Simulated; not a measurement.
# MnRh: the cost of one run

Computed with an electronic-structure code (DFT LDA, scalar-relativistic, plane waves, PAW, unless a step's input says otherwise).

5 further runs of the same task are left out: 1 that didn't finish, 4 set aside as unsound or not needed.

**1. The system as given**

It takes space group P4/mmm (No. 123, tetragonal). Conventional cell: a = 2.573 Å, b = 2.573 Å, c = 3.573 Å, α = 90.00°, β = 90.00°, γ = 90.00°. Around Mn (site symmetry 4/mmm) lie 8 Rh at 2.55 Å and 4 Mn at 2.57 Å. Rh (site symmetry 4/mmm) has 8 Mn at 2.55 Å and 4 Rh at 2.57 Å as nearest neighbours.

As a file:

```
CELL_PARAMETERS angstrom
2.57345 0.00000 0.00000
0.00000 2.57345 0.00000
0.00000 0.00000 3.57300
ATOMIC_POSITIONS crystal
Mn 0.00000 0.00000 0.00000
Rh 0.50000 0.50000 0.50000
```

It is the result of an earlier relaxation at this level (volume 11.83 Å³/atom; gap on the mesh: none (metal), site moments up to 1.1 μB).

**2. What is varied**

The energy is mapped over volume and a fixed ferromagnetic moment.

The axes are (1) volume per atom: 5 values from 8.87 to 14.79 Å³; (2) total spin moment of the cell, held fixed: 7 values from 0.00 to 4.50 μB.

Nothing else is relaxed (shape and fractional coordinates fixed). Points are written as (first, second).

**3. Point (8.87 Å³, 0.75 μB)**

Contents of input.yaml:

```yaml
crystal:
  lattice:
    - [2.3381770129, 0.0, 0.0]
    - [0.0, 2.3381770129, 0.0]
    - [0.0, 0.0, 3.2463448135]
  atoms:
    - { symbol: Mn, position: [0.0, 0.0, 0.0], spin: 0.583 }
    - { symbol: Rh, position: [0.5, 0.5, 0.5], spin: 0.167 }
basis:
  ecutwfc: 520.0
kpoints:
  mp_grid: { grid: [20, 20, 14] }
hamiltonian:
  xc: lda
  pseudopotentials: { kind: paw }
scf:
  occupations: { method: gaussian, width: 0.15 }
  lower_state_search: "off"
output:
  forces: true
  stress: true
  eigenvalues: true
  populations: true
magnetization:
  spin_polarized: true
  initial_magnetization: 0.75
  spin_locking: { lock_magnetization: hard }
```

Started as:

```bash
dft run input.yaml --threads 2 --pin off --max-ram 4096MiB --backend cpu --events-out ev --progress --plain --runs-dir out
```

What time and memory should one allow on 2 threads of Arm Neoverse N1, shared host?

About 53 s, with a peak of 0.65 GiB.
